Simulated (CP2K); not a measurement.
# AlSiH4OF (SMILES O[SiH](F)[AlH2]) at IPEA1-xTB

Aim: the vertical ionisation energy of AlSiH4OF at IPEA1-xTB, from 2 runs. 

The results are computed with CP2K 2026.2.

2 further runs of the same task are left out: 1 that didn't finish, 1 set aside as unsound or not needed.

## 1. Starting point

The species is AlSiH4OF (8 atoms), meant as a singlet with charge 0. SMILES: `O[SiH](F)[AlH2]`. Geometry: a GFN2-xTB relaxation, a rough one for these elements and not checked as a minimum. This is one conformer, not always the lowest.

Bond lengths: O1–Si2 1.638 Å, Si2–F3 1.619 Å, Si2–Al4 2.453 Å, O1–H5 0.950 Å, Si2–H6 1.478 Å, Al4–H7 1.562 Å, Al4–H8 1.572 Å. Angles: O1–Si2–F3 99.0°, O1–Si2–Al4 108.7°, F3–Si2–Al4 107.4°, O1–Si2–H6 107.6°, F3–Si2–H6 100.1°, Al4–Si2–H6 129.6°, Si2–O1–H5 122.8°, Si2–Al4–H7 123.5°, Si2–Al4–H8 120.2°, H7–Al4–H8 115.8°.

## 2. The energy at IPEA1-xTB

The input, run.inp:

```
&GLOBAL
 PROJECT_NAME run
 RUN_TYPE ENERGY
 PRINT_LEVEL MEDIUM
&END

&FORCE_EVAL
 METHOD Quickstep
 &DFT
  &QS
   METHOD XTB
   EPS_DEFAULT 1.0E-10
   &XTB
    GFN_TYPE TBLITE
    &TBLITE
     METHOD IPEA1
    &END
    CHECK_ATOMIC_CHARGES F
   &END
  &END
  &POISSON
   PERIODIC NONE
   POISSON_SOLVER ANALYTIC
  &END
  &SCF
   SCF_GUESS ATOMIC
   EPS_SCF 1.0E-06
   MAX_SCF 150
   ADDED_MOS 2
   &DIAGONALIZATION
    ALGORITHM STANDARD
   &END
   &MIXING
    METHOD DIRECT_P_MIXING
    ALPHA 0.4
   &END
  &END
  &PRINT
   &MOMENTS
    PERIODIC F
    REFERENCE COM
    MAX_MOMENT 1
   &END
   &MO ON
    ENERGIES T
    OCCUPATION_NUMBERS T
    NDIGITS 6
    &EACH
     QS_SCF 0
    &END
    ADD_LAST NUMERIC
   &END
   &HIRSHFELD OFF
   &END
  &END
 &END
 &SUBSYS
  &CELL
   ABC 13.5 15 13.7
   PERIODIC NONE
  &END
  &COORD
   O      6.740725     9.630340     6.303980
   Si     6.887285     8.369930     7.339290
   F      8.480935     8.118500     7.210200
   Al     5.758145     6.421220     6.367860
   H      5.902995    10.024280     6.088500
   H      6.819985     8.909390     8.713730
   H      5.884905     4.975720     6.944890
   H      5.019065     6.544230     4.986270
  &END
 &END
&END
```

Started as:

```console
$ OMP_NUM_THREADS=1 cp2k.psmp run.inp > run.out
```

Standard output, shortened:

```text
CP2K| version string:                                       CP2K version 2026.2
[...]
 GLOBAL| Method name                                                        CP2K
[...]
 GLOBAL| Run type                                                         ENERGY
[...]
                             - Atoms:                                          8
[...]
                             - Spherical basis functions:                     36
[...]
 Number of electrons:                                                         24
[...]
  *** SCF run converged in    15 steps ***
[...]
  Fermi energy:                                                -0.27476443279920
[...]
 TB_DIPOLE| Moment [Debye]         -2.05117571       0.89728073       0.28054216
 TB_DIPOLE| Derivative [a.u.]       0.00000000       0.00000000       0.00000000
[...]
 ENERGY| Total FORCE_EVAL ( QS ) energy [hartree]            -15.737565260686772
[...]
```

Run time: 1.1 s. Hardware: 1 thread of Intel Xeon Platinum 8259CL at 2.50GHz (Skylake/Cascade Lake), shared host; peak memory 0.19 GiB.

## 3. The doublet cation at the same level

The input, molecule.inp:

```
&FORCE_EVAL
    METHOD Quickstep
    &DFT
        CHARGE 1
        MULTIPLICITY 2
        LSD T
        &QS
            METHOD XTB
            EPS_DEFAULT 1.0E-10
            &XTB
                GFN_TYPE TBLITE
                &TBLITE
                    METHOD IPEA1
                &END
                CHECK_ATOMIC_CHARGES F
            &END
        &END
        &POISSON
            PERIODIC NONE
            POISSON_SOLVER ANALYTIC
        &END
        &SCF
            SCF_GUESS ATOMIC
            EPS_SCF 1.0E-06
            MAX_SCF 150
            ADDED_MOS 4
            &DIAGONALIZATION
                ALGORITHM STANDARD
            &END
            &MIXING
                METHOD DIRECT_P_MIXING
                ALPHA 0.4
            &END
        &END
        &PRINT
            &MOMENTS
                PERIODIC F
                REFERENCE COM
                MAX_MOMENT 1
            &END
            &MO ON
                ENERGIES T
                OCCUPATION_NUMBERS T
                NDIGITS 6
                &EACH
                    QS_SCF 0
                &END
                ADD_LAST NUMERIC
            &END
            &HIRSHFELD OFF
            &END
        &END
    &END
    &SUBSYS
        &CELL
            ABC [angstrom] 13.5 15 13.7
            PERIODIC NONE
        &END
        &COORD
            O      6.740725     9.630340     6.303980
            Si     6.887285     8.369930     7.339290
            F      8.480935     8.118500     7.210200
            Al     5.758145     6.421220     6.367860
            H      5.902995    10.024280     6.088500
            H      6.819985     8.909390     8.713730
            H      5.884905     4.975720     6.944890
            H      5.019065     6.544230     4.986270
        &END
    &END
&END

&GLOBAL
    PROJECT molecule
    RUN_TYPE ENERGY
    PRINT_LEVEL MEDIUM
&END
```

Started as:

```console
$ OMP_NUM_THREADS=1 cp2k.psmp -i molecule.inp > molecule.out 2>&1
```

Standard output, shortened:

```text
CP2K| version string:                                       CP2K version 2026.2
[...]
 GLOBAL| Method name                                                        CP2K
[...]
 GLOBAL| Run type                                                         ENERGY
[...]
                             - Atoms:                                          8
[...]
                             - Spherical basis functions:                     36
[...]
 Number of electrons:                                                         12
[...]
  *** SCF run converged in    22 steps ***
[...]
  Fermi energy:                                                -0.55709614775157
[...]
 TB_DIPOLE| Moment [Debye]         -4.21122290      -0.93987779       0.65275904
 TB_DIPOLE| Derivative [a.u.]       0.00000000       0.00000000       0.00000000
[...]
 ENERGY| Total FORCE_EVAL ( QS ) energy [hartree]            -15.262868524259188
[...]
```

Wall time 1.3 s (1 thread of Intel Xeon Platinum 8259CL at 2.50GHz (Skylake/Cascade Lake), shared host); peak memory 0.19 GiB.

## 4. Outcome

Level: IPEA1-xTB.

| quantity | value |
| --- | --- |
| singlet AlSiH4OF: total energy | -15.73757 Eh |
| singlet AlSiH4OF: dipole moment (from atomic charges alone) | 2.26 D |
| singlet AlSiH4OF: HOMO energy | -10.86 eV |
| singlet AlSiH4OF: LUMO energy | -6.58 eV |
| singlet AlSiH4OF: HOMO–LUMO gap | 4.28 eV |
| doublet cation: total energy | -15.26287 Eh |
| doublet cation: HOMO energy (highest over α and β) | -15.31 eV |
| doublet cation: LUMO energy (lowest over α and β) | -15.01 eV |
| vertical ionisation energy (to the doublet cation) | 12.917 eV |

The vertical ionisation energy comes to 12.92 eV (298 kcal/mol). xTB total energies overstate such differences by several eV unless an empirical shift is taken off; none is applied here. The dipole (singlet AlSiH4OF) comes from point charges on the atoms alone, without atomic dipoles, so it is partial.
